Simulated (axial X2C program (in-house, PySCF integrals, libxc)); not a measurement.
# All-electron X2C curves of SnBe

What are the state, bond length, wavenumber and bond energy of SnBe, and what does spin–orbit coupling change?

Method: all-electron X2C, Sn dyall-cv3z, Be dyall-cv3z; program: an in-house X2C program for linear molecules on PySCF integrals.

All values are calculated.

### 1 Set-up

Contents of task.json:

```json
{
 "zs": [
  50,
  4
 ],
 "q": 0,
 "bas": [
  "dyall-cv3z",
  "dyall-cv3z"
 ],
 "levels": [
  "PBE0",
  "HF",
  "B97-3"
 ],
 "cc": true,
 "r0": 2.42,
 "thr": -1.0,
 "nmax": 90,
 "npts": 10,
 "nst": 2,
 "ntry": 6
}
```

Keys: zs atomic numbers; q charge; bas basis sets; levels methods (HF also brings MP2); cc coupled cluster on or off; r0 starting distance in Å; thr threshold in hartree for freezing inner shells (an s shell follows its p shell); nmax most natural virtual spinors; npts points asked for on the curve; nst determinants followed; ntry starts of the search.

On the command line:

```console
$ python so2c.py task.json out
```

Spin-free means the one-electron spin-free X2C Hamiltonian; two-component (2c) means X2C with spin–orbit coupling and atomic mean-field two-electron Coulomb and Gaunt terms. Basis: Sn dyall-cv3z contracted to [11s12p9d4f1g], Be dyall-cv3z contracted to [8s8p3d1f]; Gaussian nuclei, density fitting. Masses: Sn 119.902 u, Be 9.012 u.

Notation: σ, π±, δ± give the projection m of an orbital's angular momentum (0, ±1, ±2), α and β its spin, Λ and M_S the sums; ω is the projection of a spinor's total angular momentum and Ω the sum. Logs are in hartree.

The results follow Hamiltonian by Hamiltonian and level by level.

### 2 State search with PBE0

PBE0 moves the distance from 2.420 Å to 2.358 Å and compares determinants there.

Spin-free determinants:

```
ΔE (eV)           state                             open shells
   0.00  M_S = 1, Λ = 0          beyond closed shells: π+α, π-α
   0.54  M_S = 1, Λ = 1           beyond closed shells: σα, π+α
   0.60  M_S = 0, Λ = 0          beyond closed shells: π+β, π-α
   0.60  M_S = 0, Λ = 2          beyond closed shells: π+α, π+β
   0.62  M_S = 0, Λ = 1           beyond closed shells: σα, π+β
   1.04  M_S = 2, Λ = 0  beyond closed shells: 2 × σα, π+α, π-α
   1.87  M_S = 0, Λ = 0  beyond closed shells: 2 × σβ, π+α, π-α
```

Two-component determinants:

```
ΔE (eV)  state                                  open shells
   0.00  Ω = 1      excess of +ω over −ω: ω = -1/2, ω = 3/2
   0.35  Ω = 0                                 closed shell
   0.52  Ω = 1            excess of +ω over −ω: 2 × ω = 1/2
   0.54  Ω = 2       excess of +ω over −ω: ω = 1/2, ω = 3/2
   0.83  Ω = 0                                 closed shell
   1.90  Ω = 0  excess of +ω over −ω: 3 × ω = 1/2, ω = -3/2
   2.28  Ω = 1            excess of +ω over −ω: 2 × ω = 1/2
```

### 3 PBE0, spin-free

State followed: M_S = 1, Λ = 0 (beyond closed shells: π+α, π-α). The scan is laid around 2.358 Å, a first estimate of the minimum, and this SCF restarts from the orbitals of the search.

The SCF at the reference distance of 2.358 Å:

```text
spin-free X2C-1e  PBE0
basis functions 183  fitting functions 899  grid points 5078
iter        total energy     max residual
   1      -6190.901078620     1.35e-05
   2      -6190.901078618     2.12e-05
   3      -6190.901078628     5.45e-06
   4      -6190.901078629     3.76e-06
converged
one-electron -8601.02388568  Coulomb 2534.38696955  exact exchange -41.66137408  xc functional -127.48635169  nuclear repulsion 44.88356327
```

Along the bond, energies from the lowest point:

```csv
R (Å),E (eV),μ (D),HOMO (eV),LUMO (eV),iterations
2.051,0.4083,1.31,-5.58,-2.80,15
2.146,0.1651,1.27,-5.46,-2.89,14
2.216,0.0626,1.24,-5.39,-2.95,14
2.287,0.0115,1.23,-5.32,-2.99,13
2.358,0.0000,1.22,-5.26,-3.02,4
2.441,0.0238,1.23,-5.19,-3.04,13
2.523,0.0758,1.25,-5.13,-3.06,13
2.629,0.1694,1.28,-5.07,-3.07,13
2.759,0.3046,1.33,-5.00,-3.07,14
2.947,0.5087,1.40,-4.93,-3.14,13
```

Dipoles are positive if Be is the positive end.

Outer orbitals at the reference distance:

```
symmetry  occupied  ε (eV)              atomic character
      σα       yes  -28.10                      99% Sn d
     π+α       yes  -28.05                     100% Sn d
     π-α       yes  -28.05                     100% Sn d
     δ-α       yes  -28.03                     100% Sn d
     δ+α       yes  -28.03                     100% Sn d
      σβ       yes  -27.99                      99% Sn d
     π-β       yes  -27.92                     100% Sn d
     π+β       yes  -27.92                     100% Sn d
     δ-β       yes  -27.85                     100% Sn d
     δ+β       yes  -27.85                     100% Sn d
      σα       yes  -12.78  68% Sn s, 15% Be s, 14% Be p
      σβ       yes  -11.18  68% Sn s, 17% Be s, 12% Be p
      σα       yes   -7.20  50% Sn p, 34% Be s, 10% Sn s
      σβ       yes   -6.60   47% Be s, 33% Sn p, 8% Sn s
     π-α       yes   -5.26   71% Sn p, 25% Be p, 2% Be d
     π+α       yes   -5.26   71% Sn p, 25% Be p, 2% Be d
      σβ        no   -3.02  51% Be p, 34% Sn p, 10% Be s
      σα        no   -2.84  49% Be p, 28% Be s, 17% Sn p
     π+β        no   -2.51            55% Sn p, 43% Be p
     π-β        no   -2.51            55% Sn p, 43% Be p
```

PBE0 fields in the half plane through the axis: z from -2.4 to 4.5 Å across, distance from the axis 0.15 to 2.25 Å upwards; Sn lies at z = 0 and Be at z = 2.358 Å; the ELF is damped to zero where the density is low.

log10 density (e/bohr³). Ten even steps from '0' (-4.23 ) to '9' (1.82 ):
```
001112222222222211111000
011222233332222222211100
012223333333333332222110
112233444443333333322211
122334444444444443332211
123344556554444444333221
123345677765444454433221
123345689865444675433321
```

ELF. Ten even steps from '0' (0.00 ) to '9' (1.00 ):
```
000134566544334443210000
001356777665456677653100
013567777765567888886410
024677665556678899998730
135676432334678999999862
135664233323588525899974
146652377732473000299985
246642637362470996089986
```

Re = 2.347 Å, ωe = 449 cm⁻¹, ωexe = 3.93 cm⁻¹, Be = 0.3652 cm⁻¹, De = 1.29 eV, μ = 1.22 D.

### 4 HF, spin-free

Output at 2.358 Å:

```text
spin-free X2C-1e  HF
basis functions 183  fitting functions 899  grid points 5078
iter        total energy     max residual
   1      -6188.398849176     1.97e-01
   2      -6188.421365107     5.93e-03
   3      -6188.423350610     3.89e-03
   4      -6188.424605105     4.63e-03
   5      -6188.425663285     4.65e-03
   6      -6188.426694182     4.68e-03
   7      -6188.430123951     3.74e-03
   8      -6188.432160936     1.47e-03
   9      -6188.431918519     1.74e-03
  10      -6188.432380199     7.79e-04
  11      -6188.432412941     2.93e-04
  12      -6188.432426982     8.88e-05
  13      -6188.432428061     3.03e-05
  14      -6188.432428137     1.13e-05
  15      -6188.432428128     1.38e-05
  16      -6188.432428150     1.64e-06
  17      -6188.432428150     5.67e-07
converged
one-electron -8600.11083817  Coulomb 2533.56718065  exact exchange -166.77233390  xc functional 0.00000000  nuclear repulsion 44.88356327
```

Re = 2.453 Å, ωe = 376 cm⁻¹, ωexe = 5.17 cm⁻¹, Be = 0.3342 cm⁻¹, De = 0.677 eV, μ = 1.08 D. ⟨S²⟩ = 2.67 against 2.00 for a pure state, so this determinant mixes spins.

### 5 B97-3, spin-free

Output at 2.358 Å:

```text
spin-free X2C-1e  B97-3
basis functions 183  fitting functions 899  grid points 5078
iter        total energy     max residual
   1      -6190.905874972     3.63e-02
   2      -6190.906942178     1.81e-03
   3      -6190.906818088     3.48e-03
   4      -6190.907058827     1.22e-03
   5      -6190.907106824     3.13e-04
   6      -6190.907122720     2.68e-04
   7      -6190.907151728     1.81e-04
   8      -6190.907165602     1.25e-04
   9      -6190.907169098     2.83e-05
  10      -6190.907169388     6.09e-06
  11      -6190.907169397     8.30e-07
  12      -6190.907169397     3.86e-07
converged
one-electron -8601.09741139  Coulomb 2534.46299045  exact exchange -44.87543928  xc functional -124.28087244  nuclear repulsion 44.88356327
```

Re = 2.357 Å, ωe = 437 cm⁻¹, ωexe = 4.41 cm⁻¹, Be = 0.3621 cm⁻¹, De = 1.11 eV, μ = 1.19 D.

### 6 Correlated methods, spin-free

Correlated methods: 6 electrons correlated (frozen shells, counted by type: Sn 4 s, 3 p, 2 d; Be 1 s), 238 virtual spinors in MP2, 87 natural virtuals in coupled cluster.

Output of the correlated part at 2.358 Å:

```text
correlated 6  virtual 238  natural virtual 87  E(MP2) -0.077518901  MP2 remainder -0.001776453
iter   CCSD correlation   residual
   1     -0.088015222   1.21e-01
   2     -0.094243686   7.04e-02
   3     -0.097148889   4.69e-02
   4     -0.099862987   3.16e-02
   5     -0.101038163   1.75e-02
   6     -0.101751827   8.29e-03
   7     -0.101722551   4.22e-03
   8     -0.101823563   2.54e-03
   9     -0.101804516   1.31e-03
  10     -0.101816268   5.91e-04
  11     -0.101823495   1.90e-04
  12     -0.101825316   8.36e-05
  13     -0.101826458   3.50e-05
  14     -0.101827024   1.59e-05
  15     -0.101827241   6.70e-06
  16     -0.101827244   3.09e-06
(T) -0.006823816  T1 0.1312  D1 0.2705  max T2 0.169
```

T1 in the output is the amplitude norm over the root of the electron number; divide by √2 for the Lee–Taylor value.

MP2: No constants are quoted: the reference is strongly spin-contaminated.

CCSD: Re = 2.412 Å, ωe = 400 cm⁻¹, ωexe = 5.56 cm⁻¹, Be = 0.3456 cm⁻¹, De = 0.691 eV. T1 at Re = 0.091 (Lee–Taylor, the printed value over √2).

CCSD(T): Re = 2.402 Å, ωe = 416 cm⁻¹, ωexe = 4.88 cm⁻¹, Be = 0.3487 cm⁻¹, De = 0.832 eV. T1 at Re = 0.091 (Lee–Taylor, the printed value over √2).

### 7 A higher determinant, spin-free

State: M_S = 1, Λ = 1 (beyond closed shells: σα, π+α).

Output at the reference distance:

```text
spin-free X2C-1e  PBE0
basis functions 183  fitting functions 899  grid points 5078
iter        total energy     max residual
   1      -6190.881115395     8.33e-06
   2      -6190.881115399     8.90e-06
   3      -6190.881115400     2.86e-06
converged
one-electron -8600.30574724  Coulomb 2533.71144769  exact exchange -41.67040714  xc functional -127.49997198  nuclear repulsion 44.88356327
```

```csv
R (Å),E above the lowest PBE0 point (eV)
2.051,1.425
2.146,1.009
2.216,0.793
2.287,0.642
2.358,0.543
2.441,0.479
2.523,0.456
2.629,0.470
2.759,0.532
```

Re = 2.539 Å, ωe = 371 cm⁻¹, ωexe = 3.7 cm⁻¹, Be = 0.3119 cm⁻¹, μ = -0.89 D. Te = 0.46 eV.

### 8 The spin-free curves together

Energy (eV) of the followed determinant, spin-free, from each level's lowest point:

```csv
R (Å),PBE0,HF,MP2 (spin-contaminated),CCSD,CCSD(T),B97-3
2.051,0.408,0.640,0.561,n/a,n/a,0.426
2.146,0.165,0.325,0.265,0.259,0.248,0.177
2.216,0.063,0.174,0.127,0.125,0.115,0.071
2.287,0.011,0.077,0.044,0.045,0.037,0.016
2.358,0.000,0.022,0.005,0.006,0.002,0.000
2.441,0.024,0.000,0.000,0.000,0.000,0.018
2.523,0.076,0.009,0.028,0.024,0.029,0.064
2.629,0.169,0.052,0.096,0.081,0.095,0.149
2.759,0.305,0.128,0.205,n/a,n/a,0.271
2.947,0.509,0.252,0.374,n/a,n/a,0.451
```

### 9 PBE0, 2c

State followed: Ω = 1 (excess of +ω over −ω: ω = -1/2, ω = 3/2). The scan is laid around 2.358 Å, a first estimate of the minimum, and this SCF restarts from the orbitals of the search.

Output at 2.358 Å:

```text
two-component X2C + atomic mean field  PBE0
basis functions 183  fitting functions 899  grid points 5078
iter        total energy     max residual
   1      -6188.302725943     3.59e-06
   2      -6188.302725944     2.68e-06
converged
one-electron -8593.58277640  Coulomb 2532.96721980  exact exchange -41.63693746  xc functional -127.41421769  nuclear repulsion 44.88356327  atomic mean-field constant -3.51957746
```

Along the bond, energies from the lowest point:

```csv
R (Å),E (eV),μ (D),HOMO (eV),LUMO (eV),iterations
2.051,0.4172,1.20,-5.48,-2.87,16
2.146,0.1719,1.17,-5.36,-2.89,15
2.216,0.0674,1.15,-5.28,-2.94,14
2.287,0.0140,1.13,-5.20,-2.97,13
2.358,0.0000,1.12,-5.14,-3.00,2
2.441,0.0207,1.12,-5.07,-3.02,15
2.523,0.0695,1.13,-5.00,-3.04,15
2.629,0.1592,1.15,-4.93,-3.04,15
2.759,0.2901,1.18,-4.86,-3.04,13
2.947,0.4896,1.22,-4.78,-3.04,13
```

Dipoles are positive if Be is the positive end.

Outer spinors at the reference distance:

```json
{"ω": "-1/2", "occupied": "yes", "ε (eV)": "-28.64", "atomic character": "100% Sn d", "λ mixture": "63% π, 37% σ"}
{"ω": "-3/2", "occupied": "yes", "ε (eV)": "-28.63", "atomic character": "100% Sn d", "λ mixture": "83% δ, 17% π"}
{"ω": "1/2", "occupied": "yes", "ε (eV)": "-28.60", "atomic character": "100% Sn d", "λ mixture": "51% π, 49% σ"}
{"ω": "3/2", "occupied": "yes", "ε (eV)": "-28.51", "atomic character": "100% Sn d", "λ mixture": "73% δ, 27% π"}
{"ω": "5/2", "occupied": "yes", "ε (eV)": "-27.64", "atomic character": "100% Sn d", "λ mixture": "100% δ"}
{"ω": "1/2", "occupied": "yes", "ε (eV)": "-27.61", "atomic character": "100% Sn d", "λ mixture": "51% σ, 49% π"}
{"ω": "-1/2", "occupied": "yes", "ε (eV)": "-27.61", "atomic character": "100% Sn d", "λ mixture": "63% σ, 37% π"}
{"ω": "3/2", "occupied": "yes", "ε (eV)": "-27.60", "atomic character": "100% Sn d", "λ mixture": "73% π, 27% δ"}
{"ω": "-3/2", "occupied": "yes", "ε (eV)": "-27.53", "atomic character": "100% Sn d", "λ mixture": "83% π, 17% δ"}
{"ω": "-5/2", "occupied": "yes", "ε (eV)": "-27.45", "atomic character": "100% Sn d", "λ mixture": "100% δ"}
{"ω": "1/2", "occupied": "yes", "ε (eV)": "-12.77", "atomic character": "68% Sn s, 15% Be s, 14% Be p", "λ mixture": "100% σ"}
{"ω": "-1/2", "occupied": "yes", "ε (eV)": "-11.19", "atomic character": "67% Sn s, 17% Be s, 12% Be p", "λ mixture": "100% σ"}
{"ω": "1/2", "occupied": "yes", "ε (eV)": "-7.19", "atomic character": "51% Sn p, 33% Be s, 10% Sn s", "λ mixture": "100% σ"}
{"ω": "-1/2", "occupied": "yes", "ε (eV)": "-6.63", "atomic character": "46% Be s, 34% Sn p, 8% Sn s", "λ mixture": "99% σ, 1% π"}
{"ω": "-1/2", "occupied": "yes", "ε (eV)": "-5.40", "atomic character": "71% Sn p, 24% Be p, 2% Be d", "λ mixture": "96% π, 4% σ"}
{"ω": "3/2", "occupied": "yes", "ε (eV)": "-5.14", "atomic character": "70% Sn p, 27% Be p, 2% Be d", "λ mixture": "100% π"}
{"ω": "-1/2", "occupied": "no", "ε (eV)": "-3.00", "atomic character": "50% Be p, 36% Sn p, 9% Be s", "λ mixture": "97% σ, 3% π"}
{"ω": "1/2", "occupied": "no", "ε (eV)": "-2.80", "atomic character": "46% Be p, 26% Be s, 24% Sn p", "λ mixture": "85% σ, 15% π"}
{"ω": "1/2", "occupied": "no", "ε (eV)": "-2.57", "atomic character": "51% Sn p, 43% Be p, 4% Be s", "λ mixture": "85% π, 15% σ"}
{"ω": "-3/2", "occupied": "no", "ε (eV)": "-2.45", "atomic character": "52% Sn p, 46% Be p", "λ mixture": "100% π"}
```

PBE0 fields in the half plane through the axis: z from -2.4 to 4.5 Å across, distance from the axis 0.15 to 2.25 Å upwards; Sn lies at z = 0 and Be at z = 2.358 Å; the ELF is damped to zero where the density is low.

log10 density (e/bohr³). Ten even steps from '0' (-4.21 ) to '9' (1.82 ):
```
001112222222222211111000
011122233332222222211100
011223333333333332222110
112233444443333333322211
122334444444444433332211
122344556554444444333221
123345677765444454433221
123345689865444675433321
```

ELF. Ten even steps from ' ' (0.00 ) to '@' (1.00 ):
```
      ..--==++****++==--------====--::..        
    ..--++**######**++++==++++**####**++--..    
  ..--++**##########**++++**##%%%%%%%%%%##==..  
  ::==**####****++++++++**##%%%%@@@@@@@@%%##==..
..--++**##**==--::----==**##%%@@@@@@@@@@@@%%##::
..==******==::------::--++%%%%++::++@@@@@@@@%%==
::==****++::--######--::==##--      --@@@@@@%%**
::==****==::**--##--**::==##  @@@@**  %%@@@@@@**
```

Re = 2.353 Å, ωe = 442 cm⁻¹, ωexe = 3.92 cm⁻¹, Be = 0.3634 cm⁻¹, De = 1.27 eV, μ = 1.12 D.

### 10 HF, 2c

Output at 2.358 Å:

```text
two-component X2C + atomic mean field  HF
basis functions 183  fitting functions 899  grid points 5078
iter        total energy     max residual
   1      -6185.799320640     1.99e-01
   2      -6185.822147893     5.53e-03
   3      -6185.824373195     4.10e-03
   4      -6185.825781724     4.63e-03
   5      -6185.826947803     4.51e-03
   6      -6185.828826258     4.21e-03
   7      -6185.832050085     1.77e-03
   8      -6185.832105257     1.72e-03
   9      -6185.832622401     7.70e-04
  10      -6185.832628294     5.25e-04
  11      -6185.832708765     3.03e-04
  12      -6185.832726537     2.00e-04
  13      -6185.832736356     1.73e-04
  14      -6185.832747405     1.44e-04
  15      -6185.832760438     7.85e-05
  16      -6185.832764808     3.20e-05
  17      -6185.832765398     9.98e-06
  18      -6185.832765436     4.72e-06
  19      -6185.832765439     3.16e-06
  20      -6185.832765440     1.73e-06
converged
one-electron -8592.68078131  Coulomb 2532.15706638  exact exchange -166.67303632  xc functional 0.00000000  nuclear repulsion 44.88356327  atomic mean-field constant -3.51957746
```

Re = 2.460 Å, ωe = 379 cm⁻¹, ωexe = 5.2 cm⁻¹, Be = 0.3322 cm⁻¹, De = 0.649 eV, μ = 0.95 D.

### 11 B97-3, 2c

The SCF at the reference distance of 2.358 Å:

```text
two-component X2C + atomic mean field  B97-3
basis functions 183  fitting functions 899  grid points 5078
iter        total energy     max residual
   1      -6188.307854850     3.62e-02
   2      -6188.308934332     1.75e-03
   3      -6188.308829045     3.32e-03
   4      -6188.309049201     1.17e-03
   5      -6188.309092972     2.75e-04
   6      -6188.309105809     2.30e-04
   7      -6188.309125655     1.50e-04
   8      -6188.309132797     7.73e-05
   9      -6188.309134814     3.03e-05
  10      -6188.309135238     2.32e-05
  11      -6188.309135482     8.84e-06
  12      -6188.309135516     1.61e-06
  13      -6188.309135516     4.05e-07
converged
one-electron -8593.65630945  Coulomb 2533.04334874  exact exchange -44.84918527  xc functional -124.21097534  nuclear repulsion 44.88356327  atomic mean-field constant -3.51957746
```

Re = 2.364 Å, ωe = 428 cm⁻¹, ωexe = 4.45 cm⁻¹, Be = 0.3597 cm⁻¹, De = 1.07 eV, μ = 1.08 D.

### 12 Correlated methods, 2c

Correlated methods: 6 electrons correlated (frozen shells, counted by type: Sn 4 s, 3 p, 2 d; Be 1 s), 238 virtual spinors in MP2, 88 natural virtuals in coupled cluster.

Output of the correlated part at 2.358 Å:

```text
correlated 6  virtual 238  natural virtual 88  E(MP2) -0.076196643  MP2 remainder -0.001756067
iter   CCSD correlation   residual
   1     -0.087143611   1.22e-01
   2     -0.093688128   6.94e-02
   3     -0.096396373   4.45e-02
   4     -0.098686598   2.99e-02
   5     -0.099808304   1.77e-02
   6     -0.100460227   9.25e-03
   7     -0.100500398   5.37e-03
   8     -0.100610817   3.61e-03
   9     -0.100608291   2.29e-03
  10     -0.100636820   1.41e-03
  11     -0.100649796   8.48e-04
  12     -0.100653608   5.85e-04
  13     -0.100657575   3.31e-04
  14     -0.100658356   1.73e-04
  15     -0.100658658   8.36e-05
  16     -0.100658658   4.34e-05
  17     -0.100658920   2.31e-05
  18     -0.100659284   1.34e-05
  19     -0.100659683   9.39e-06
  20     -0.100660008   6.07e-06
  21     -0.100660149   3.84e-06
  22     -0.100660267   2.70e-06
  23     -0.100660308   1.80e-06
  24     -0.100660327   1.29e-06
(T) -0.006474182  T1 0.1295  D1 0.2695  max T2 0.156
```

MP2: No constants are quoted: the reference is strongly spin-contaminated.

CCSD: Re = 2.417 Å, ωe = 390 cm⁻¹, ωexe = 5.65 cm⁻¹, Be = 0.3442 cm⁻¹, De = 0.496 eV. T1 at Re = 0.089 (Lee–Taylor, the printed value over √2).

CCSD(T): Re = 2.405 Å, ωe = 405 cm⁻¹, ωexe = 5.13 cm⁻¹, Be = 0.3478 cm⁻¹, De = 0.601 eV. T1 at Re = 0.090 (Lee–Taylor, the printed value over √2).

### 13 A higher determinant, 2c

State: Ω = 0 (closed shell).

Output at the reference distance:

```text
two-component X2C + atomic mean field  PBE0
basis functions 183  fitting functions 899  grid points 5078
iter        total energy     max residual
   1      -6188.289680546     1.94e-06
   2      -6188.289680546     3.73e-06
converged
one-electron -8593.54447784  Coulomb 2532.91365844  exact exchange -41.62693528  xc functional -127.39591168  nuclear repulsion 44.88356327  atomic mean-field constant -3.51957746
```

```csv
R (Å),E above the lowest PBE0 point (eV)
2.051,0.806
2.146,0.550
2.216,0.438
2.287,0.377
2.358,0.355
2.441,0.365
2.523,0.403
2.629,0.476
2.759,0.584
```

Re = 2.373 Å, ωe = 418 cm⁻¹, ωexe = 4.73 cm⁻¹, Be = 0.357 cm⁻¹, μ = 0.97 D. Te = 0.35 eV.

### 14 The 2c curves together

Energy (eV) of the followed determinant, 2c, from each level's lowest point:

```csv
R (Å),PBE0,HF,MP2 (spin-contaminated),CCSD,CCSD(T),B97-3
2.051,0.417,0.663,0.562,n/a,n/a,0.435
2.146,0.172,0.342,0.269,0.263,0.248,0.185
2.216,0.067,0.186,0.132,0.128,0.116,0.076
2.287,0.014,0.084,0.049,0.047,0.039,0.019
2.358,0.000,0.026,0.008,0.008,0.003,0.000
2.441,0.021,0.000,0.000,0.000,0.000,0.015
2.523,0.070,0.007,0.024,0.021,0.027,0.056
2.629,0.159,0.048,0.086,0.074,0.088,0.136
2.759,0.290,0.125,0.189,n/a,n/a,0.251
2.947,0.490,0.249,0.354,n/a,n/a,0.426
```

Time for the job: 86 s (1 thread of Arm Neoverse V2, shared host).

### 15 Results

Lowest determinant that the search found at its distance, spin-free: M_S = 1, Λ = 0 (beyond closed shells: π+α, π-α).

Lowest determinant that the search found at its distance, 2c: Ω = 1 (excess of +ω over −ω: ω = -1/2, ω = 3/2).

```csv
Hamiltonian,level,Re (Å),ωe (cm⁻¹),De (eV),μ (D)
spin-free,PBE0,2.347,449,1.29,1.22
spin-free,HF,2.453,376,0.677,1.08
spin-free,CCSD,2.412,400,0.691,n/a
spin-free,CCSD(T),2.402,416,0.832,n/a
spin-free,B97-3,2.357,437,1.11,1.19
2c,PBE0,2.353,442,1.27,1.12
2c,HF,2.460,379,0.649,0.95
2c,CCSD,2.417,390,0.496,n/a
2c,CCSD(T),2.405,405,0.601,n/a
2c,B97-3,2.364,428,1.07,1.08
```

Dipoles are positive if Be is the positive end. No constants: spin-free MP2 (the reference is strongly spin-contaminated); 2c MP2 (the reference is strongly spin-contaminated). Spin-free ⟨S²⟩ is off its pure value at HF 2.67.

Time per point (s) on 1 thread of Arm Neoverse V2, shared host (2c runs; CCSD comes with the CCSD(T) run); the times are rough: PBE0 0.62, HF 0.53, CCSD(T) 2.4, B97-3 0.69.

At CCSD(T), going from spin-free to two-component changes Re by +3 mÅ, ωe by -2.6 %, which is small (part of it comes from the scalar share of the two-electron terms). It costs about 1.6 times the time. De moves by -0.23 eV; both De rest on single-determinant atoms, which can miss part of an open shell's spin–orbit lowering.

De refers to Sn + Be, each in the lowest determinant found, which need not be this curve's own limit. Each curve is one determinant whose occupation by symmetry is held fixed; it was picked as the lowest of a PBE0 search that is not exhaustive. Dissociation energies refer to the lowest single-determinant-based atoms at the same level and basis. Density functionals use the spin component along the axis (collinear). Coupled cluster ran in a truncated set of natural virtual spinors; the MP2 energy of the rest was added. With several unpaired electrons one determinant need not be a pure state. The spin-free determinant is spin-contaminated at some levels. With the outer-core shells frozen, correlated bond lengths of heavy atoms tend to come out a few hundredths of an ångström too long. T1 at Re is 0.091 (Lee–Taylor), above the customary mark of 0.02.
